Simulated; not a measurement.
# C: one candidate of a structure search, part 3 of 3

The task: take a trial cell of C to zero force and stress.

DFT PBE, scalar-relativistic, plane waves, PAW. The steps go on from the part before.

### 8 Second relaxation, mesh chosen anew

Contents of input.yaml:

```yaml
crystal:
  lattice:
    - [1.6879291989, 0.0, 0.0]
    - [0.0, 1.6879291989, 0.0]
    - [0.0, 0.0, 2.0307848936]
  atoms:
    - { symbol: C, position: [0.5, 0.5, 0.0] }
basis:
  ecutwfc: 420
kpoints:
  mp_grid: { grid: [32, 32, 26] }
hamiltonian:
  xc: pbe
scf:
  occupations: { method: gaussian, width: 0.1 }
output:
  forces: true
  stress: true
  eigenvalues: true
relax:
  adjacent_minimum: "off"
  f_tol: 0.01
  max_steps: 80
  cell: { stress_tol: 0.05 }
```

The run is started by

```bash
dft run input.yaml --threads 1 --pin off --max-ram 2560MiB --backend cpu --events-out ev --progress --plain --runs-dir out
```

Log:

```text
Warning: RAYON_NUM_THREADS=1 ignored (pool sized by the plan → 1); use --threads N
Engine: dft, x86_64-unknown-linux-gnu
Pseudopotentials: kind: paw
Pseudopotential: C, paw, valence charge 4, recommended cutoff 420 eV (normal), C.paw
Functional definition: PBE
  parameter kappa = 0.804
  parameter beta = 0.06672455060314922
  exchange = pbe_x(kappa = kappa, mu = beta*pi^2/3)
  correlation = pbe_c(beta = beta)
Crystal: 1 atoms, lattice volume = 5.786 Å³
Basis set: ecut = 420 eV, 115 PW (Γ), exchange–correlation on 24×24×30 points (8 copies of the dense FFT grid, shifted against one another)
Bands: 6, of which v1, the nominal top of the filled ones, is band 2 counted from 1 (1 counted from 0)
Symmetry: 16 space group operations
Space group: P4/mmm (ITA 123), of the structure as read, at distance tolerance 1.8e-5 Å
k-points: 2142 of 26624
Non-local potential: C, projectors of the file, l = 0: 2, l = 1: 2, l = 2: 1
PAW form: soft (Blöchl's): semilocal exchange-correlation on the pseudo side does not see the compensation charge
PAW one-centre angular grid: C, 110 points (default); XC on 64 Gauss nodes
Initial density: superposition of atomic densities (neutral atoms: chi_scale 0, normalization atom), corrected by the library's trained network
Initial wavefunctions: pseudopotential atomic-orbital guess
Functional: x = pbe(κ = 0.804, μ = 0.2195149727645171), c = pbe(β = 0.06672455060314922)
SCF iter   1: F=—  HF=-248.218241 eV  |F-HF|=—  |Δ(HF+E_count)|=         —  Δρ=1.05e-2  dr2=3.53e-3  ethr=1.77e-3  ⟨swp⟩=5.0  Hψ=101957  notcnv=0
preconditioner: auto → none  [metal: Δε(μ)=0.004 eV  Ē_g=25.273 eV  σ=0.100 eV  W_gap=0.02  n_scr=0 (ndim 8)  ℏωp=30.9 eV  f_vac=0.000  D(μ)=0.25/eV (n_scr^D=0)]
SCF iter   2: F=—  HF=-248.217142 eV  |F-HF|=—  |Δ(HF+E_count)|=   1.10e-3  Δρ=3.89e-3  dr2=4.25e-4  ethr=8.82e-5  ⟨swp⟩=1.0  Hψ=29988  notcnv=0
SCF iter   3: F=—  HF=-248.217052 eV  |F-HF|=—  |Δ(HF+E_count)|=   9.02e-5  Δρ=3.65e-4  dr2=2.12e-6  ethr=1.06e-5  ⟨swp⟩=1.6  Hψ=15069  notcnv=0
SCF iter   4: F=—  HF=-248.217055 eV  |F-HF|=—  |Δ(HF+E_count)|=   3.62e-6  Δρ=5.81e-5  dr2=1.10e-7  ethr=5.29e-8  ⟨swp⟩=2.2  Hψ=16514  notcnv=0
iter 5 did not close the SCF: its close was put off for the readings that it lacked (scf_convergence_deferred on its scf_iter line)
SCF iter   5: F=-248.217055 eV  HF=-248.217055 eV  |F-HF|=7.76e-10  |Δ(HF+E_count)|=   4.40e-8  Δρ=1.34e-5  dr2=5.39e-9  ethr=2.75e-9  ⟨swp⟩=1.0  Hψ=12736  notcnv=0
SCF iter   6: F=-248.217055 eV  HF=-248.217055 eV  |F-HF|=3.13e-13  |Δ(HF+E_count)|=  2.96e-10  Δρ=5.54e-7  dr2=8.54e-12  ethr=1.35e-10  ⟨swp⟩=1.6  Hψ=38508  notcnv=0
the search or the solves at the SCF's close seem to have found levels that the self-consistency loop had missed (the run counts 2). By its estimate they hold under 1e-12 electrons; where the run keeps them, the occupations were computed again with them
SCF 1 converged in 6 iterations: F = -248.217055 eV  dr2 = 8.54e-12
relax step   1: F+E_penalty+E_count = -248.21705545 eV  Δ(F+E_penalty+E_count) = +0.000e0 eV  max|allowed force component| = 0.000e0 eV/Å  Δτ_max = 0.0000 Å  P = -0.094 GPa  Ω = 5.786 Å³  (6 SCF iters, dr2 threshold 1.00e-7 eV, accepted)
Crystal: 1 atoms, lattice volume = 5.788 Å³
Initial density: handed on by an earlier stage of this run
Initial wavefunctions: those handed on with the density
iter 1 solved again at ethr=1.47e-8 eV; its pass at ethr=3.10e-3 eV (dr2=5.86e-7 eV) is discarded
SCF iter   1: F=—  HF=-248.217088 eV  |F-HF|=—  |Δ(HF+E_count)|=         —  Δρ=1.60e-4  dr2=6.97e-7  ethr=1.47e-8  ⟨swp⟩=2.1  Hψ=119957  notcnv=0
preconditioner: auto → none  [metal: Δε(μ)=0.004 eV  Ē_g=25.282 eV  σ=0.100 eV  W_gap=0.02  n_scr=0 (ndim 8)  ℏωp=30.9 eV  f_vac=0.000  D(μ)=0.25/eV (n_scr^D=0)]
SCF iter   2: F=—  HF=-248.217089 eV  |F-HF|=—  |Δ(HF+E_count)|=   9.21e-7  Δρ=6.72e-5  dr2=1.10e-7  ethr=1.47e-8  ⟨swp⟩=1.0  Hψ=12861  notcnv=0
SCF iter   3: F=-248.217089 eV  HF=-248.217089 eV  |F-HF|=9.01e-10  |Δ(HF+E_count)|=   3.26e-9  Δρ=6.27e-6  dr2=8.08e-10  ethr=2.50e-9  ⟨swp⟩=3.4  Hψ=30019  notcnv=0
SCF 2 converged in 3 iterations: F = -248.217089 eV  dr2 = 8.08e-10
relax step   2: F+E_penalty+E_count = -248.21708928 eV  Δ(F+E_penalty+E_count) = -3.383e-5 eV  max|allowed force component| = 0.000e0 eV/Å  Δτ_max = 0.0000 Å  P = -0.030 GPa  Ω = 5.788 Å³  energy of the carried Pulay correction = -5.171e-6 eV  (3 SCF iters, dr2 threshold 1.00e-7 eV, accepted)
Crystal: 1 atoms, lattice volume = 5.848 Å³
iter 1 solved again at ethr=1.70e-6 eV; its pass at ethr=3.10e-3 eV (dr2=6.79e-5 eV) is discarded
SCF iter   1: F=—  HF=-248.216625 eV  |F-HF|=—  |Δ(HF+E_count)|=         —  Δρ=1.62e-3  dr2=7.26e-5  ethr=1.70e-6  ⟨swp⟩=2.1  Hψ=127082  notcnv=0
preconditioner: auto → none  [metal: Δε(μ)=0.004 eV  Ē_g=25.149 eV  σ=0.100 eV  W_gap=0.02  n_scr=0 (ndim 8)  ℏωp=30.7 eV  f_vac=0.000  D(μ)=0.22/eV (n_scr^D=0)]
SCF iter   2: F=—  HF=-248.216636 eV  |F-HF|=—  |Δ(HF+E_count)|=   1.06e-5  Δρ=7.56e-4  dr2=1.53e-5  ethr=1.70e-6  ⟨swp⟩=1.0  Hψ=12852  notcnv=0
SCF iter   3: F=-248.216642 eV  HF=-248.216642 eV  |F-HF|=6.61e-8  |Δ(HF+E_count)|=   5.67e-6  Δρ=4.62e-5  dr2=5.03e-8  ethr=2.50e-9  ⟨swp⟩=3.7  Hψ=70800  notcnv=0
SCF 3 converged in 3 iterations: F = -248.216642 eV  dr2 = 5.03e-8
relax step   3: F+E_penalty+E_count = -248.21664168 eV  Δ(F+E_penalty+E_count) = +4.476e-4 eV  max|allowed force component| = 0.000e0 eV/Å  Δτ_max = 0.0000 Å  P = -1.248 GPa  Ω = 5.848 Å³  energy of the carried Pulay correction = -2.747e-4 eV  (3 SCF iters, dr2 threshold 1.00e-7 eV, rejected (line search))
Crystal: 1 atoms, lattice volume = 5.796 Å³
iter 1 solved again at ethr=1.10e-6 eV; its pass at ethr=3.10e-3 eV (dr2=4.38e-5 eV) is discarded
SCF iter   1: F=—  HF=-248.217176 eV  |F-HF|=—  |Δ(HF+E_count)|=         —  Δρ=1.09e-3  dr2=4.39e-5  ethr=1.10e-6  ⟨swp⟩=2.1  Hψ=126293  notcnv=0
preconditioner: auto → none  [metal: Δε(μ)=0.000 eV  Ē_g=25.274 eV  σ=0.100 eV  W_gap=0.00  n_scr=0 (ndim 8)  ℏωp=30.8 eV  f_vac=0.000  D(μ)=0.23/eV (n_scr^D=0)]
SCF iter   2: F=—  HF=-248.217176 eV  |F-HF|=—  |Δ(HF+E_count)|=   6.44e-8  Δρ=4.79e-4  dr2=7.82e-6  ethr=1.10e-6  ⟨swp⟩=1.0  Hψ=12917  notcnv=0
SCF iter   3: F=—  HF=-248.217178 eV  |F-HF|=—  |Δ(HF+E_count)|=   1.75e-6  Δρ=4.65e-5  dr2=5.62e-8  ethr=1.95e-7  ⟨swp⟩=2.0  Hψ=17065  notcnv=0
SCF iter   4: F=—  HF=-248.217178 eV  |F-HF|=—  |Δ(HF+E_count)|=   2.43e-8  Δρ=5.87e-6  dr2=8.01e-10  ethr=1.40e-9  ⟨swp⟩=2.3  Hψ=16673  notcnv=0
SCF iter   5: F=-248.217178 eV  HF=-248.217178 eV  |F-HF|=2.47e-12  |Δ(HF+E_count)|=  3.25e-10  Δρ=2.47e-7  dr2=8.82e-13  ethr=1.00e-12  ⟨swp⟩=3.3  Hψ=45571  notcnv=0
SCF 4 converged in 5 iterations: F = -248.217178 eV  dr2 = 8.82e-13
relax step   4: F+E_penalty+E_count = -248.21717799 eV  Δ(F+E_penalty+E_count) = -8.871e-5 eV  max|allowed force component| = 0.000e0 eV/Å  Δτ_max = 0.0000 Å  P = +0.518 GPa  Ω = 5.796 Å³  energy of the carried Pulay correction = -1.077e-5 eV  (5 SCF iters, accepted)
Crystal: 1 atoms, lattice volume = 5.805 Å³
iter 1 solved again at ethr=6.81e-8 eV; its pass at ethr=3.10e-3 eV (dr2=2.72e-6 eV) is discarded
SCF iter   1: F=—  HF=-248.217136 eV  |F-HF|=—  |Δ(HF+E_count)|=         —  Δρ=2.45e-4  dr2=2.68e-6  ethr=6.81e-8  ⟨swp⟩=1.0  Hψ=114715  notcnv=0
preconditioner: auto → none  [metal: Δε(μ)=0.005 eV  Ē_g=25.249 eV  σ=0.100 eV  W_gap=0.03  n_scr=0 (ndim 8)  ℏωp=30.8 eV  f_vac=0.000  D(μ)=0.23/eV (n_scr^D=0)]
SCF iter   2: F=—  HF=-248.217137 eV  |F-HF|=—  |Δ(HF+E_count)|=   1.17e-6  Δρ=9.03e-5  dr2=3.56e-7  ethr=6.71e-8  ⟨swp⟩=1.2  Hψ=13306  notcnv=0
SCF iter   3: F=-248.217137 eV  HF=-248.217137 eV  |F-HF|=2.87e-9  |Δ(HF+E_count)|=   3.41e-8  Δρ=9.99e-6  dr2=2.64e-9  ethr=2.50e-9  ⟨swp⟩=4.9  Hψ=65577  notcnv=0
SCF 5 converged in 3 iterations: F = -248.217137 eV  dr2 = 2.64e-9
relax step   5: F+E_penalty+E_count = -248.21713669 eV  Δ(F+E_penalty+E_count) = +4.130e-5 eV  max|allowed force component| = 0.000e0 eV/Å  Δτ_max = 0.0000 Å  P = -0.008 GPa  Ω = 5.805 Å³  energy of the carried Pulay correction = -6.635e-5 eV  (3 SCF iters, dr2 threshold 1.00e-7 eV, accepted)
Initial wavefunctions: pseudopotential atomic-orbital guess (no wavefunctions were taken with the density)
iter 1 solved again at ethr=9.03e-8 eV; its pass at ethr=3.10e-3 eV (dr2=3.61e-6 eV) is discarded
SCF iter   1: F=—  HF=-248.217214 eV  |F-HF|=—  |Δ(HF+E_count)|=         —  Δρ=3.44e-5  dr2=9.85e-9  ethr=9.03e-8  ⟨swp⟩=2.0  Hψ=135373  notcnv=0
SCF iter   2: F=—  HF=-248.217215 eV  |F-HF|=—  |Δ(HF+E_count)|=   1.85e-6  Δρ=1.73e-5  dr2=2.44e-9  ethr=2.46e-10  ⟨swp⟩=2.1  Hψ=16771  notcnv=0
SCF iter   3: F=-248.217215 eV  HF=-248.217215 eV  |F-HF|=6.17e-12  |Δ(HF+E_count)|=   8.98e-9  Δρ=5.28e-7  dr2=4.47e-12  ethr=1.00e-12  ⟨swp⟩=3.7  Hψ=47316  notcnv=0
SCF 6 converged in 3 iterations: F = -248.217215 eV  dr2 = 4.47e-12
relax step   6: F+E_penalty+E_count = -248.21721542 eV  Δ(F+E_penalty+E_count) = -7.873e-5 eV  max|allowed force component| = 0.000e0 eV/Å  Δτ_max = 0.0000 Å  P = +0.011 GPa  Ω = 5.805 Å³  stress off target by 8.23e-2 GPa  SCF on the basis re-selected at this cell (its energy is not comparable with the rows above)  (3 SCF iters)
basis re-selected at this cell: Δ(F+E_penalty+E_count) = -7.873e-5 eV, ΔP = +0.019 GPa vs the last step (what re-selecting the basis moved, of the pressure what is left beyond the Pulay correction that the steps carried, after the strain that the cell walked since its last selection, with what the two solves' SCF thresholds leave and, on support functions, any second-order correction that the steps lacked; it is no measure of the basis error at this ecutwfc). This SCF's stress stands 8.23e-2 GPa from its target on what of the cell is left free (relax.cell.stress_tol is 5.00e-2 GPa) and its largest allowed force component is 0.00e0 eV/Å (relax.f_tol is 1.00e-2 eV/Å): not within both, so this SCF does not close the relaxation
Crystal: 1 atoms, lattice volume = 5.806 Å³
iter 1 solved again at ethr=1.61e-9 eV; its pass at ethr=3.10e-3 eV (dr2=6.45e-8 eV) is discarded
SCF iter   1: F=—  HF=-248.217208 eV  |F-HF|=—  |Δ(HF+E_count)|=         —  Δρ=5.53e-5  dr2=7.59e-8  ethr=1.61e-9  ⟨swp⟩=2.1  Hψ=120356  notcnv=0
preconditioner: auto → none  [metal: Δε(μ)=0.006 eV  Ē_g=25.246 eV  σ=0.100 eV  W_gap=0.03  n_scr=0 (ndim 8)  ℏωp=30.8 eV  f_vac=0.000  D(μ)=0.23/eV (n_scr^D=0)]
SCF iter   2: F=-248.217210 eV  HF=-248.217210 eV  |F-HF|=2.83e-9  |Δ(HF+E_count)|=   1.89e-6  Δρ=2.49e-5  dr2=1.48e-8  ethr=4.23e-10  ⟨swp⟩=2.9  Hψ=39578  notcnv=0
SCF 7 converged in 2 iterations: F = -248.217210 eV  dr2 = 1.48e-8
relax step   7: F+E_penalty+E_count = -248.21721017 eV  Δ(F+E_penalty+E_count) = +5.245e-6 eV  max|allowed force component| = 0.000e0 eV/Å  Δτ_max = 0.0000 Å  P = +0.002 GPa  Ω = 5.806 Å³  energy of the carried Pulay correction = -5.834e-6 eV  (2 SCF iters, dr2 threshold 1.69e-8 eV, accepted)
iter 1 solved again at ethr=8.44e-8 eV; its pass at ethr=3.10e-3 eV (dr2=3.38e-6 eV) is discarded
SCF iter   1: F=—  HF=-248.217212 eV  |F-HF|=—  |Δ(HF+E_count)|=         —  Δρ=2.53e-5  dr2=1.50e-8  ethr=8.44e-8  ⟨swp⟩=2.1  Hψ=135460  notcnv=0
SCF iter   2: F=—  HF=-248.217214 eV  |F-HF|=—  |Δ(HF+E_count)|=   1.78e-6  Δρ=1.18e-5  dr2=3.19e-9  ethr=3.75e-10  ⟨swp⟩=1.3  Hψ=13730  notcnv=0
SCF iter   3: F=—  HF=-248.217214 eV  |F-HF|=—  |Δ(HF+E_count)|=   1.43e-9  Δρ=7.69e-7  dr2=1.52e-11  ethr=7.98e-11  ⟨swp⟩=2.0  Hψ=16598  notcnv=0
SCF iter   4: F=-248.217214 eV  HF=-248.217214 eV  |F-HF|=2.84e-14  |Δ(HF+E_count)|=  1.84e-11  Δρ=8.67e-8  dr2=2.78e-13  ethr=1.00e-12  ⟨swp⟩=4.4  Hψ=33216  notcnv=0
SCF 8 converged in 4 iterations: F = -248.217214 eV  dr2 = 2.78e-13
relax step   8: F+E_penalty+E_count = -248.21721371 eV  Δ(F+E_penalty+E_count) = -3.540e-6 eV  max|allowed force component| = 0.000e0 eV/Å  Δτ_max = 0.0000 Å  P = +0.003 GPa  Ω = 5.806 Å³  stress off target by 5.55e-3 GPa  SCF on the basis re-selected at this cell (its energy is not comparable with the rows above)  (4 SCF iters)
basis re-selected at this cell: Δ(F+E_penalty+E_count) = -3.540e-6 eV, ΔP = +0.001 GPa vs the last step (what re-selecting the basis moved, of the pressure what is left beyond the Pulay correction that the steps carried, after the strain that the cell walked since its last selection, with what the two solves' SCF thresholds leave and, on support functions, any second-order correction that the steps lacked; it is no measure of the basis error at this ecutwfc). This SCF's stress stands 5.55e-3 GPa from its target on what of the cell is left free (relax.cell.stress_tol is 5.00e-2 GPa) and its largest allowed force component is 0.00e0 eV/Å (relax.f_tol is 1.00e-2 eV/Å): within both
SCF converged after 4 iterations
Free energy (F): -248.217214 eV
Harris-Foulkes:  -248.217214 eV  (|F-HF|=2.84e-14)
Internal energy: -248.216056 eV  (E = F + TS)
E sigma→0 (E₀):  -248.216635 eV
Entropy (-TS):   -0.001158 eV (-1.158 meV/atom)
Fermi energy:    13.636074 eV
--- Per-component energies (eV) ---
  E_band       = 20.282498
  E_kinetic    = 86.965019
  E_local      = -44.253236  (includes V_loc(G=0)·N_el)
  E_nonlocal   = 26.960473
  E_hartree    = 7.690370
  E_xc         = -47.707775
  E_vxc        = -59.193020  (∫ρ·V_xc dr)
  E_paw        = -98.366462  (= ΣΔE_a)
  E_vpaw       = -5.577480  (= ΣTr[D̂ρ^β])
  E_aug_tail   = 0.000005  (compensation charges beyond the density's cutoff)
  E_ewald      = -179.504450
  E_smearing   = -0.001158  (= −TS)
  E_closure    = 0.000000  (closes the sum)
  Σ components = -248.217214   (vs F -248.217214, Δ=0.00e0)
--- Forces (eV/Å), atoms counted from 1 ---
  atom   1  C      0.00000000     0.00000000     0.00000000
  max |Σ_I F_I| component: 1.97e-30 eV/Å
--- Stress (GPa, compression-positive) ---
        0.005553      -0.000000      -0.000000
       -0.000000       0.005553       0.000000
       -0.000000       0.000000      -0.001330
  P = ⅓ Tr σ = 0.0033 GPa (0.033 kbar)
--- Band table (eV; the first three rows and the last of 2142) ---
  k-point 0: bands = ["-8.0015", "16.2781", "26.1963", "26.1963", "30.7955", "43.3646"]
  k-point 1: bands = ["-7.9589", "15.9713", "26.2142", "26.2142", "31.1581", "43.4066"]
  k-point 2: bands = ["-7.8310", "15.1329", "26.2701", "26.2701", "32.1583", "43.5335"]
  k-point 2141: bands = ["11.3156", "11.3156", "16.3582", "22.0460", "29.4958", "32.5988"]
--- Relaxed structure (6 steps of the walk, 5 accepted, 2 SCFs on fresh bases) ---
  F+E_penalty+E_count = -248.21721371 eV   max|allowed force component| = 0.000e0 eV/Å   (the final SCF, on the basis selected at the relaxed cell)
  cell:  # Å, volume = 5.8065 Å³
    - [1.685580232068178, -4.951407394778378e-36, 0.0]
    - [-4.951407394778378e-36, 1.685580232068178, 0.0]
    - [0.0, 0.0, 2.043687631132608]
  atoms:
    - { symbol: C, position: [0.49999999999999994, 0.49999999999999994, 0.0] }
```

Wall time 2.8 min (1 thread of Intel Xeon at 2.50GHz (Skylake/Cascade Lake), shared host); peak memory 0.47 GiB.

The steps of the relaxation:

```
step  E - E(step 1) (eV/cell)  largest force component (eV/Å)  pressure (GPa)  volume (Å³)
   1                   0.0000                          0.0000           -0.09         5.79
   2                   0.0000                          0.0000           -0.03         5.79
   3                   0.0004                          0.0000           -1.25         5.85
   4                  -0.0001                          0.0000            0.52         5.80
   5                  -0.0001                          0.0000           -0.01         5.81
   6                  -0.0002                          0.0000            0.01         5.81
   7                  -0.0002                          0.0000            0.00         5.81
   8                  -0.0002                          0.0000            0.00         5.81
```

Step 1 is the start. Steps 6, 8 each repeat the geometry before them on a plane-wave basis chosen anew, so the energy can jump there without any move. Step 3 was tried and not accepted.

|  | before | after | change |
| --- | --- | --- | --- |
| a (Å) | 1.688 | 1.686 | -0.1 % |
| b (Å) | 1.688 | 1.686 | -0.1 % |
| c (Å) | 2.031 | 2.044 | +0.6 % |
| volume (Å³/atom) | 5.79 | 5.81 | +0.4 % |
| shortest distance (Å) | 1.688 | 1.686 | -0.1 % |
| space group (0.01 Å) | P4/mmm | P4/mmm | same |

Forces and stress were held to the start's 16 operations: a distortion of lower symmetry was not tested.

### 9 Outcome

The summary covers parts 1 to 3. Changes of volume or cell count from the first structure of part 1.

```
                              quantity                                                                      value
symmetry at the end (tolerance 0.05 Å)                                               space group P4/mmm (No. 123)
                     conventional cell  a = 1.686 Å, b = 1.686 Å, c = 2.044 Å, α = 90.00°, β = 90.00°, γ = 90.00°
                                volume                                                               5.81 Å³/atom
        energy over the standard state                                                              +2.73 eV/atom
                       gap on the mesh                                                               none (metal)
```

In words: The space group P4/mmm (No. 123) is kept, and the volume per atom shrinks by 45.9 % from the first guess. It lies above the element's standard state, so it is metastable at best. No finished test with a distortion of lower symmetry is shown, so the end may be a saddle point. Other magnetic orders were not searched.
